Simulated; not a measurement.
# Re2Sb3: one candidate structure, part 2 of 2

Where does Re2Sb3 go from the start given, A-type sesquioxide type (P-3m1, No. 164)?

DFT PBE, scalar-relativistic, plane waves, PAW. The steps go on from the part before.

## Step 4: Relaxing cell and atoms

Input file input.yaml:

```yaml
crystal:
  lattice:
    - [4.5144650481, 0.0, 0.0]
    - [-2.2572325241, 3.9096414162, 0.0]
    - [0.0, 0.0, 5.9095167498]
  atoms:
    - { symbol: Re, position: [0.3333333333, 0.6666666667, 0.1593557542] }
    - { symbol: Re, position: [0.6666666667, 0.3333333333, 0.8406442458] }
    - { symbol: Sb, position: [0.0, 0.0, 0.0] }
    - { symbol: Sb, position: [0.3333333333, 0.6666666667, 0.6535754082] }
    - { symbol: Sb, position: [0.6666666667, 0.3333333333, 0.3464245918] }
basis:
  ecutwfc: 420
kpoints:
  mp_grid: { grid: [12, 12, 6] }
hamiltonian:
  xc: pbe
scf:
  occupations: { method: gaussian, width: 0.1 }
output:
  forces: true
  stress: true
  eigenvalues: true
relax:
  adjacent_minimum: "off"
  f_tol: 0.01
  max_steps: 80
  cell: { stress_tol: 0.05 }
```

Started as:

```sh
$ dft run input.yaml --threads 1 --pin off --max-ram 2560MiB --backend cpu --events-out ev --progress --plain --runs-dir out
```

The program printed:

```text
Warning: RAYON_NUM_THREADS=1 ignored (pool sized by the plan → 1); use --threads N
Engine: dft, x86_64-unknown-linux-gnu
Pseudopotentials: kind: paw
Pseudopotential: Re, paw, valence charge 15, recommended cutoff 420 eV (normal), Re.paw
Pseudopotential: Sb, paw, valence charge 15, recommended cutoff 420 eV (normal), Sb.paw
Functional definition: PBE
  parameter kappa = 0.804
  parameter beta = 0.06672455060314922
  exchange = pbe_x(kappa = kappa, mu = beta*pi^2/3)
  correlation = pbe_c(beta = beta)
Crystal: 5 atoms, lattice volume = 104.303 Å³
Basis set: ecut = 420 eV, 2041 PW (Γ), exchange–correlation on 64×64×80 points (8 copies of the dense FFT grid, shifted against one another)
Bands: 45, of which v1, the nominal top of the filled ones, is band 38 counted from 1 (37 counted from 0)
Symmetry: 12 space group operations
Space group: P-3m1 (ITA 164), of the structure as read, at distance tolerance 4.7e-5 Å
k-points: 100 of 864
Non-local potential: Re, projectors of the file, l = 0: 3, l = 1: 2, l = 2: 2, l = 3: 1
Non-local potential: Sb, projectors of the file, l = 0: 2, l = 1: 2, l = 2: 2, l = 3: 2
PAW form: soft (Blöchl's): semilocal exchange-correlation on the pseudo side does not see the compensation charge
PAW one-centre angular grid: Re, 590 points (default); XC on 64 Gauss nodes
PAW one-centre angular grid: Sb, 590 points (default); XC on 64 Gauss nodes
Initial density: superposition of atomic densities (neutral atoms: chi_scale 0, normalization atom), corrected by the library's trained network
Initial wavefunctions: pseudopotential atomic-orbital guess
Functional: x = pbe(κ = 0.804, μ = 0.2195149727645171), c = pbe(β = 0.06672455060314922)
SCF iter   1: F=—  HF=-41186.841516 eV  |F-HF|=—  |Δ(HF+E_count)|=         —  Δρ=8.53e-3  dr2=7.56e-2  ethr=1.77e-3  ⟨swp⟩=7.4  Hψ=17248  notcnv=0
preconditioner: auto → LDOS  [metal: Δε(μ)=0.008 eV  Ē_g=6.870 eV  σ=0.100 eV  W_gap=0.04  n_scr=22 (ndim 8)  ℏωp=19.6 eV  f_vac=0.028  D(μ)=3.81/eV (n_scr^D=22)  β→1.0]
SCF iter   2: F=—  HF=-41186.837000 eV  |F-HF|=—  |Δ(HF+E_count)|=   4.52e-3  Δρ=3.29e-3  dr2=2.25e-2  ethr=1.01e-4  ⟨swp⟩=2.9  Hψ=9358  notcnv=0  defer=200
SCF iter   3: F=—  HF=-41186.832270 eV  |F-HF|=—  |Δ(HF+E_count)|=   4.73e-3  Δρ=1.08e-3  dr2=2.48e-3  ethr=3.00e-5  ⟨swp⟩=2.0  Hψ=7692  notcnv=0  defer=200
SCF iter   4: F=—  HF=-41186.831730 eV  |F-HF|=—  |Δ(HF+E_count)|=   5.40e-4  Δρ=2.38e-4  dr2=7.35e-5  ethr=3.30e-6  ⟨swp⟩=2.0  Hψ=6780  notcnv=0  defer=200
SCF iter   5: F=—  HF=-41186.831713 eV  |F-HF|=—  |Δ(HF+E_count)|=   1.70e-5  Δρ=6.21e-5  dr2=5.03e-6  ethr=9.80e-8  ⟨swp⟩=3.0  Hψ=8264  notcnv=0  defer=200
SCF iter   6: F=—  HF=-41186.831718 eV  |F-HF|=—  |Δ(HF+E_count)|=   5.15e-6  Δρ=1.41e-5  dr2=2.78e-7  ethr=6.70e-9  ⟨swp⟩=2.0  Hψ=6712  notcnv=0  defer=198
SCF iter   7: F=-41186.831718 eV  HF=-41186.831718 eV  |F-HF|=9.56e-9  |Δ(HF+E_count)|=   1.15e-7  Δρ=4.52e-6  dr2=2.51e-8  ethr=1.33e-10  ⟨swp⟩=10.2  Hψ=19679  notcnv=0
SCF 1 converged in 7 iterations: F = -41186.831718 eV  dr2 = 2.51e-8
relax step   1: F+E_penalty+E_count = -41186.83171840 eV  Δ(F+E_penalty+E_count) = +0.000e0 eV  max|allowed force component| = 4.563e-3 eV/Å  Δτ_max = 0.0000 Å  P = +0.122 GPa  Ω = 104.303 Å³  (7 SCF iters, dr2 threshold 1.00e-7 eV, accepted)
Crystal: 5 atoms, lattice volume = 104.633 Å³
Basis set: ecut = 420 eV, 2053 PW (Γ), exchange–correlation on 64×64×80 points (8 copies of the dense FFT grid, shifted against one another)
Initial density: handed on by an earlier stage of this run
Initial wavefunctions: those handed on with the density
iter 1 solved again at ethr=5.61e-7 eV; its pass at ethr=3.10e-3 eV (dr2=4.21e-4 eV) is discarded
SCF iter   1: F=—  HF=-41186.831600 eV  |F-HF|=—  |Δ(HF+E_count)|=         —  Δρ=4.23e-4  dr2=4.68e-4  ethr=5.61e-7  ⟨swp⟩=2.3  Hψ=19373  notcnv=0
preconditioner: auto → LDOS  [metal: Δε(μ)=0.003 eV  Ē_g=6.838 eV  σ=0.100 eV  W_gap=0.02  n_scr=22 (ndim 8)  ℏωp=19.5 eV  f_vac=0.024  D(μ)=3.90/eV (n_scr^D=22)  β→1.0]
SCF iter   2: F=—  HF=-41186.831532 eV  |F-HF|=—  |Δ(HF+E_count)|=   6.79e-5  Δρ=1.92e-4  dr2=8.06e-5  ethr=5.61e-7  ⟨swp⟩=2.0  Hψ=5810  notcnv=0
SCF iter   3: F=—  HF=-41186.831490 eV  |F-HF|=—  |Δ(HF+E_count)|=   4.16e-5  Δρ=5.41e-5  dr2=6.13e-6  ethr=1.07e-7  ⟨swp⟩=2.0  Hψ=6950  notcnv=0
SCF iter   4: F=-41186.831489 eV  HF=-41186.831489 eV  |F-HF|=4.81e-8  |Δ(HF+E_count)|=   1.48e-6  Δρ=1.03e-5  dr2=1.38e-7  ethr=1.90e-10  ⟨swp⟩=4.5  Hψ=21491  notcnv=0
SCF 2 converged in 4 iterations: F = -41186.831489 eV  dr2 = 1.38e-7
relax step   2: F+E_penalty+E_count = -41186.83148862 eV  Δ(F+E_penalty+E_count) = +2.298e-4 eV  max|allowed force component| = 2.565e-2 eV/Å  Δτ_max = 0.0018 Å  P = -0.269 GPa  Ω = 104.633 Å³  energy of the carried Pulay correction = -1.659e-4 eV  (4 SCF iters, dr2 threshold 1.43e-7 eV, rejected (line search))
Crystal: 5 atoms, lattice volume = 104.421 Å³
iter 1 solved again at ethr=2.60e-7 eV; its pass at ethr=3.10e-3 eV (dr2=1.95e-4 eV) is discarded
SCF iter   1: F=—  HF=-41186.831852 eV  |F-HF|=—  |Δ(HF+E_count)|=         —  Δρ=2.55e-4  dr2=2.19e-4  ethr=2.60e-7  ⟨swp⟩=2.0  Hψ=19232  notcnv=0
preconditioner: auto → LDOS  [metal: Δε(μ)=0.003 eV  Ē_g=6.851 eV  σ=0.100 eV  W_gap=0.02  n_scr=22 (ndim 8)  ℏωp=19.6 eV  f_vac=0.024  D(μ)=3.89/eV (n_scr^D=22)  β→1.0]
SCF iter   2: F=—  HF=-41186.831829 eV  |F-HF|=—  |Δ(HF+E_count)|=   2.39e-5  Δρ=1.29e-4  dr2=4.66e-5  ethr=2.60e-7  ⟨swp⟩=2.0  Hψ=5850  notcnv=0
SCF iter   3: F=—  HF=-41186.831791 eV  |F-HF|=—  |Δ(HF+E_count)|=   3.76e-5  Δρ=4.02e-5  dr2=3.57e-6  ethr=6.21e-8  ⟨swp⟩=2.0  Hψ=7020  notcnv=0
SCF iter   4: F=—  HF=-41186.831784 eV  |F-HF|=—  |Δ(HF+E_count)|=   7.06e-6  Δρ=6.42e-6  dr2=7.39e-8  ethr=4.76e-9  ⟨swp⟩=2.0  Hψ=6966  notcnv=0
SCF iter   5: F=—  HF=-41186.831784 eV  |F-HF|=—  |Δ(HF+E_count)|=  8.51e-10  Δρ=1.91e-6  dr2=4.36e-9  ethr=9.86e-11  ⟨swp⟩=2.0  Hψ=5612  notcnv=0
SCF iter   6: F=—  HF=-41186.831784 eV  |F-HF|=—  |Δ(HF+E_count)|=  6.55e-11  Δρ=4.05e-7  dr2=1.79e-10  ethr=5.81e-12  ⟨swp⟩=2.0  Hψ=6947  notcnv=0
SCF iter   7: F=-41186.831784 eV  HF=-41186.831784 eV  |F-HF|=0.00e0  |Δ(HF+E_count)|=  6.55e-11  Δρ=1.20e-7  dr2=1.54e-11  ethr=1.00e-12  ⟨swp⟩=5.0  Hψ=15506  notcnv=0
SCF 3 converged in 7 iterations: F = -41186.831784 eV  dr2 = 1.54e-11
relax step   3: F+E_penalty+E_count = -41186.83178384 eV  Δ(F+E_penalty+E_count) = -6.544e-5 eV  max|allowed force component| = 4.674e-3 eV/Å  Δτ_max = 0.0006 Å  P = -0.005 GPa  Ω = 104.421 Å³  energy of the carried Pulay correction = -5.939e-5 eV  (7 SCF iters, accepted)
Crystal: 5 atoms, lattice volume = 104.408 Å³
iter 1 solved again at ethr=9.21e-9 eV; its pass at ethr=3.10e-3 eV (dr2=6.91e-6 eV) is discarded
SCF iter   1: F=—  HF=-41186.831843 eV  |F-HF|=—  |Δ(HF+E_count)|=         —  Δρ=1.29e-4  dr2=1.13e-5  ethr=9.21e-9  ⟨swp⟩=3.0  Hψ=21080  notcnv=0
preconditioner: auto → LDOS  [metal: Δε(μ)=0.003 eV  Ē_g=6.852 eV  σ=0.100 eV  W_gap=0.02  n_scr=22 (ndim 8)  ℏωp=19.6 eV  f_vac=0.024  D(μ)=3.89/eV (n_scr^D=22)  β→1.0]
SCF iter   2: F=—  HF=-41186.831811 eV  |F-HF|=—  |Δ(HF+E_count)|=   3.20e-5  Δρ=5.10e-5  dr2=2.07e-6  ethr=9.21e-9  ⟨swp⟩=2.0  Hψ=8207  notcnv=0
SCF iter   3: F=—  HF=-41186.831810 eV  |F-HF|=—  |Δ(HF+E_count)|=   6.24e-7  Δρ=1.10e-5  dr2=1.62e-7  ethr=2.76e-9  ⟨swp⟩=2.0  Hψ=8178  notcnv=0
SCF iter   4: F=—  HF=-41186.831810 eV  |F-HF|=—  |Δ(HF+E_count)|=   4.29e-8  Δρ=3.28e-6  dr2=1.06e-8  ethr=2.16e-10  ⟨swp⟩=2.0  Hψ=7094  notcnv=0
SCF iter   5: F=-41186.831810 eV  HF=-41186.831810 eV  |F-HF|=5.82e-11  |Δ(HF+E_count)|=   2.32e-9  Δρ=7.75e-7  dr2=7.14e-10  ethr=9.08e-12  ⟨swp⟩=4.3  Hψ=14000  notcnv=0
SCF 4 converged in 5 iterations: F = -41186.831810 eV  dr2 = 7.14e-10
relax step   4: F+E_penalty+E_count = -41186.83180993 eV  Δ(F+E_penalty+E_count) = -2.609e-5 eV  max|allowed force component| = 5.344e-3 eV/Å  Δτ_max = 0.0006 Å  P = +0.038 GPa  Ω = 104.408 Å³  energy of the carried Pulay correction = -5.332e-5 eV  (5 SCF iters, dr2 threshold 6.81e-9 eV, accepted)
Initial wavefunctions: pseudopotential atomic-orbital guess (no wavefunctions were taken with the density)
iter 1 solved again at ethr=9.24e-8 eV; its pass at ethr=3.10e-3 eV (dr2=6.93e-5 eV) is discarded
SCF iter   1: F=—  HF=-41186.831900 eV  |F-HF|=—  |Δ(HF+E_count)|=         —  Δρ=7.80e-6  dr2=4.11e-9  ethr=9.24e-8  ⟨swp⟩=4.0  Hψ=30579  notcnv=0
eigensolver tolerance schedule: the retry pair's looser diagonalisation over-reported the residual by 16841.06 of it (diagonalisation noise at 1.01 of the residual, at the tolerance the schedule requests for it); recorded, not acted on — ethr = c·dr2/N_el stays at c = 1.0e-1
SCF iter   2: F=—  HF=-41186.831871 eV  |F-HF|=—  |Δ(HF+E_count)|=   2.85e-5  Δρ=1.01e-6  dr2=9.00e-10  ethr=5.49e-12  ⟨swp⟩=3.3  Hψ=10572  notcnv=0
SCF iter   3: F=—  HF=-41186.831871 eV  |F-HF|=—  |Δ(HF+E_count)|=  1.16e-10  Δρ=3.61e-7  dr2=1.87e-10  ethr=1.20e-12  ⟨swp⟩=2.0  Hψ=6983  notcnv=0
SCF iter   4: F=-41186.831871 eV  HF=-41186.831871 eV  |F-HF|=7.28e-12  |Δ(HF+E_count)|=  7.28e-12  Δρ=9.15e-8  dr2=1.11e-11  ethr=1.00e-12  ⟨swp⟩=6.8  Hψ=16827  notcnv=0
SCF 5 converged in 4 iterations: F = -41186.831871 eV  dr2 = 1.11e-11
relax step   5: F+E_penalty+E_count = -41186.83187113 eV  Δ(F+E_penalty+E_count) = -6.120e-5 eV  max|allowed force component| = 5.329e-3 eV/Å  Δτ_max = 0.0000 Å  P = +0.038 GPa  Ω = 104.408 Å³  stress off target by 4.30e-2 GPa  SCF on the basis re-selected at this cell (its energy is not comparable with the rows above)  (4 SCF iters)
basis re-selected at this cell: Δ(F+E_penalty+E_count) = -6.120e-5 eV, ΔP = -0.000 GPa vs the last step (what re-selecting the basis moved, of the pressure what is left beyond the Pulay correction that the steps carried, after the strain that the cell walked since its last selection, with what the two solves' SCF thresholds leave and, on support functions, any second-order correction that the steps lacked; it is no measure of the basis error at this ecutwfc). This SCF's stress stands 4.30e-2 GPa from its target on what of the cell is left free (relax.cell.stress_tol is 5.00e-2 GPa) and its largest allowed force component is 5.33e-3 eV/Å (relax.f_tol is 1.00e-2 eV/Å): within both
SCF converged after 4 iterations
Free energy (F): -41186.831871 eV
Harris-Foulkes:  -41186.831871 eV  (|F-HF|=7.28e-12)
Internal energy: -41186.812417 eV  (E = F + TS)
E sigma→0 (E₀):  -41186.822144 eV
Entropy (-TS):   -0.019454 eV (-3.891 meV/atom)
Fermi energy:    15.936988 eV
--- Per-component energies (eV) ---
  E_band       = -625.587255
  E_kinetic    = 1705.113529
  E_local      = -6412.115690  (includes V_loc(G=0)·N_el)
  E_nonlocal   = 1196.195445
  E_hartree    = 2781.473208
  E_xc         = -1222.097486
  E_vxc        = -896.273394  (∫ρ·V_xc dr)
  E_paw        = -31051.865032  (= ΣΔE_a)
  E_vpaw       = -1781.453404  (= ΣTr[D̂ρ^β])
  E_aug_tail   = -0.000160  (compensation charges beyond the density's cutoff)
  E_ewald      = -8183.516231
  E_smearing   = -0.019454  (= −TS)
  E_closure    = -0.000000  (closes the sum)
  Σ components = -41186.831871   (vs F -41186.831871, Δ=0.00e0)
--- Forces (eV/Å), atoms counted from 1 ---
  atom   1  Re     0.00000000     0.00000000    -0.00532933
  atom   2  Re    -0.00000000    -0.00000000     0.00532933
  atom   3  Sb     0.00000000     0.00000000     0.00000000
  atom   4  Sb     0.00000000     0.00000000    -0.00035412
  atom   5  Sb    -0.00000000    -0.00000000     0.00035412
  max |Σ_I F_I| component: 3.47e-18 eV/Å
--- Stress (GPa, compression-positive) ---
        0.042995      -0.000000       0.000000
       -0.000000       0.042995      -0.000000
        0.000000       0.000000       0.028842
  P = ⅓ Tr σ = 0.0383 GPa (0.383 kbar)
--- Band table (eV; the first three rows and the last of 100) ---
  k-point 0: bands = ["-63.6928", "-63.6860", "-25.6763", "-25.6572", "-25.6572", "-25.6169", "-25.6005", "-25.6005", "-13.3514", "-13.3514", "-13.3452", "-13.2988", "-13.2988", "-13.2698", "-13.2514", "-13.2514", "-13.2413", "-13.2413", "-13.2263", "-13.2081", "-13.2081", "-13.1839", "-13.1839", "2.7985", "6.5920", "6.6037", "10.7695", "10.7695", "12.4366", "12.4366", "13.5157", "13.5157", "13.7212", "13.9953", "15.0321", "15.6869", "15.6869", "15.9644", "17.3024", "17.3024", "17.4615", "17.4615", "17.5470", "20.2021", "20.2021"]
  k-point 1: bands = ["-63.6928", "-63.6860", "-25.6763", "-25.6572", "-25.6572", "-25.6173", "-25.6005", "-25.6005", "-13.3482", "-13.3482", "-13.3453", "-13.2984", "-13.2984", "-13.2674", "-13.2557", "-13.2557", "-13.2454", "-13.2454", "-13.2265", "-13.2085", "-13.2085", "-13.1786", "-13.1786", "2.9184", "5.6284", "7.6304", "10.7008", "10.7008", "12.5195", "12.5195", "12.9069", "13.5786", "13.5786", "13.6428", "15.6226", "15.6226", "15.7128", "16.2080", "16.8652", "16.8652", "17.7323", "18.1041", "18.1041", "20.0326", "20.0326"]
  k-point 2: bands = ["-63.6928", "-63.6860", "-25.6765", "-25.6573", "-25.6573", "-25.6180", "-25.6005", "-25.6005", "-13.3453", "-13.3407", "-13.3407", "-13.2960", "-13.2960", "-13.2722", "-13.2722", "-13.2624", "-13.2461", "-13.2461", "-13.2271", "-13.2093", "-13.2093", "-13.1703", "-13.1703", "3.2581", "4.7614", "8.7255", "10.5830", "10.5830", "11.4607", "12.6165", "12.6165", "13.5261", "13.8744", "13.8744", "15.1643", "15.1643", "15.6047", "16.9669", "16.9669", "17.4132", "18.1106", "18.7202", "18.7202", "19.5758", "19.5758"]
  k-point 99: bands = ["-63.6893", "-63.6893", "-25.6777", "-25.6777", "-25.6694", "-25.5997", "-25.5997", "-25.5918", "-13.3424", "-13.3359", "-13.3359", "-13.2877", "-13.2877", "-13.2858", "-13.2491", "-13.2491", "-13.2383", "-13.2348", "-13.2348", "-13.2242", "-13.2124", "-13.2124", "-13.1843", "5.6334", "6.0680", "6.0680", "9.0561", "9.0561", "10.2569", "12.5540", "12.5540", "13.6428", "13.8232", "14.3438", "14.8337", "14.8337", "15.2596", "15.2596", "17.8624", "17.8624", "17.9233", "18.4821", "19.6044", "20.8415", "20.8415"]
--- Relaxed structure (4 steps of the walk, 3 accepted, 1 SCFs on fresh bases) ---
  F+E_penalty+E_count = -41186.83187113 eV   max|allowed force component| = 5.329e-3 eV/Å   (the final SCF, on the basis selected at the relaxed cell)
  cell:  # Å, volume = 104.4080 Å³
    - [4.512261285968406, 2.8853445570780686e-11, -7.696095988014721e-35]
    - [-2.256130643009191, 3.9077329021472527, -2.2812010547605104e-34]
    - [-1.2592911802179538e-34, -2.9971130089187306e-34, 5.921269978408002]
  atoms:
    - { symbol: Re, position: [0.3333333333333335, 0.6666666666666667, 0.15931551228260502] }
    - { symbol: Re, position: [0.6666666666666667, 0.33333333333333337, 0.840684487717395] }
    - { symbol: Sb, position: [2.1022888218635227e-35, -4.926103801966808e-36, -3.669342920543194e-21] }
    - { symbol: Sb, position: [0.3333333333333335, 0.6666666666666667, 0.653774896837569] }
    - { symbol: Sb, position: [0.6666666666666667, 0.33333333333333337, 0.34622510316243105] }
```

Run time: 58 s. Hardware: 1 thread of Intel Xeon 6975P-C (Granite Rapids), shared host; peak memory 0.64 GiB.

Relaxation path:

| step | E - E(step 1) (eV/cell) | largest force component (eV/Å) | pressure (GPa) | volume (Å³) |
| --- | --- | --- | --- | --- |
| 1 | 0.0000 | 0.0046 | 0.12 | 104.30 |
| 2 | 0.0002 | 0.0256 | -0.27 | 104.63 |
| 3 | -0.0001 | 0.0047 | -0.01 | 104.42 |
| 4 | -0.0001 | 0.0053 | 0.04 | 104.41 |
| 5 | -0.0002 | 0.0053 | 0.04 | 104.41 |

Step 1 is the start. Step 5 repeats the geometry before it on a plane-wave basis chosen anew for that cell, so its energy need not be comparable with the rows above. Step 2 was tried and not accepted.

|  | before | after | change |
| --- | --- | --- | --- |
| a (Å) | 4.514 | 4.512 | 0.0 % |
| b (Å) | 4.514 | 4.512 | 0.0 % |
| c (Å) | 5.910 | 5.921 | +0.2 % |
| volume (Å³/atom) | 20.86 | 20.88 | +0.1 % |
| shortest distance (Å) | 2.771 | 2.771 | 0.0 % |
| space group (0.01 Å) | P-3m1 | P-3m1 | same |

Forces and stress were held to the start's 12 operations: a distortion of lower symmetry was not tested.

## Step 5: Changing settings: preconditioner local_kerker

Input file input.yaml:

```yaml
crystal:
  lattice:
    - [4.512261286, 0.0, 0.0]
    - [-2.256130643, 3.9077329021, 0.0]
    - [0.0, 0.0, 5.9212699784]
  atoms:
    - { symbol: Re, position: [0.3333333333, 0.6666666667, 0.1593155123] }
    - { symbol: Re, position: [0.6666666667, 0.3333333333, 0.8406844877] }
    - { symbol: Sb, position: [0.0, 0.0, 0.0] }
    - { symbol: Sb, position: [0.3333333333, 0.6666666667, 0.6537748968] }
    - { symbol: Sb, position: [0.6666666667, 0.3333333333, 0.3462251032] }
basis:
  ecutwfc: 420
kpoints:
  mp_grid: { grid: [12, 12, 6] }
hamiltonian:
  xc: pbe
scf:
  occupations: { method: gaussian, width: 0.1 }
  mixing: { preconditioner: local_kerker }
output:
  forces: true
  eigenvalues: true
  stress: true
```

Started as:

```sh
$ dft run input.yaml --threads 1 --pin off --max-ram 2560MiB --backend cpu --events-out ev --progress --plain --runs-dir out
```

The program printed (excerpt; [...] marks lines left out):

```text
Warning: RAYON_NUM_THREADS=1 ignored (pool sized by the plan → 1); use --threads N
[...]
[... 4 set-up lines as earlier in the session ...]
[...]
Crystal: 5 atoms, lattice volume = 104.408 Å³
Basis set: ecut = 420 eV, 2041 PW (Γ), exchange–correlation on 64×64×80 points (8 copies of the dense FFT grid, shifted against one another)
Bands: 45, of which v1, the nominal top of the filled ones, is band 38 counted from 1 (37 counted from 0)
[... 2 set-up lines as earlier in the session ...]
k-points: 100 of 864
[...]
SCF iter   1: F=—  HF=-41186.841633 eV  |F-HF|=—  |Δ(HF+E_count)|=         —  Δρ=8.51e-3  dr2=7.53e-2  ethr=1.77e-3  ⟨swp⟩=7.4  Hψ=17255  notcnv=0
[...]
SCF iter   7: F=-41186.831871 eV  HF=-41186.831871 eV  |F-HF|=4.44e-10  |Δ(HF+E_count)|=   1.04e-7  Δρ=2.48e-6  dr2=6.65e-9  ethr=1.33e-10  ⟨swp⟩=10.2  Hψ=18673  notcnv=0
[...]
SCF converged after 7 iterations
Free energy (F): -41186.831871 eV
[...]
E sigma→0 (E₀):  -41186.822144 eV
Entropy (-TS):   -0.019454 eV (-3.891 meV/atom)
Fermi energy:    15.936986 eV
[...]
--- Forces (eV/Å), atoms counted from 1 ---
  atom   1  Re    -0.00000000     0.00000000    -0.00534673
  atom   2  Re     0.00000000    -0.00000000     0.00534673
  atom   3  Sb    -0.00000000     0.00000000     0.00000000
  atom   4  Sb     0.00000000     0.00000000    -0.00036258
  atom   5  Sb     0.00000000    -0.00000000     0.00036258
[...]
--- Stress (GPa, compression-positive) ---
        0.042883       0.000000       0.000000
       -0.000000       0.042883       0.000000
        0.000000       0.000000       0.028744
  P = ⅓ Tr σ = 0.0382 GPa (0.382 kbar)
--- Band table (eV; the first three rows and the last of 100) ---
[...]
```

It took 10 s on 1 thread of Intel Xeon 6975P-C (Granite Rapids), shared host; peak memory 0.6 GiB.

| run | ending | energy change | pressure (GPa) | gap (eV) | force (eV/Å) | cycles | time |
| --- | --- | --- | --- | --- | --- | --- | --- |
| step 4 | converged | 0 | 0.0 | 0.00 | 0.01 | - | 58 s |
| variant | converged | 0.0 meV/atom | 0.0 | 0.00 | 0.01 | 7 | 10 s |

With the changed mixing the energy agrees within 0.5 meV/atom.

## Step 6: Results

What follows sums up all 2 parts. Changes of volume or cell count from the first structure of part 1.

Formation energies count from the elements, computed with the same settings in runs not shown here.

```
                          quantity                                                                       value
                              cell  a = 4.512 Å, b = 4.512 Å, c = 5.921 Å, α = 90.00°, β = 90.00°, γ = 120.00°
                       space group                                                             P-3m1 (No. 164)
                            volume                                                               20.88 Å³/atom
                   gap on the mesh                                                                none (metal)
formation energy from the elements                                                              +0.559 eV/atom
```

In words: The space group stayed P-3m1, and from the first guess the volume went from 21.96 to 20.88 Å³/atom. The formation energy of +0.56 eV/atom is positive, so the elements lie lower than this structure; another structure of the compound can lie lower. The runs treat Re, Sb without spin-orbit coupling.
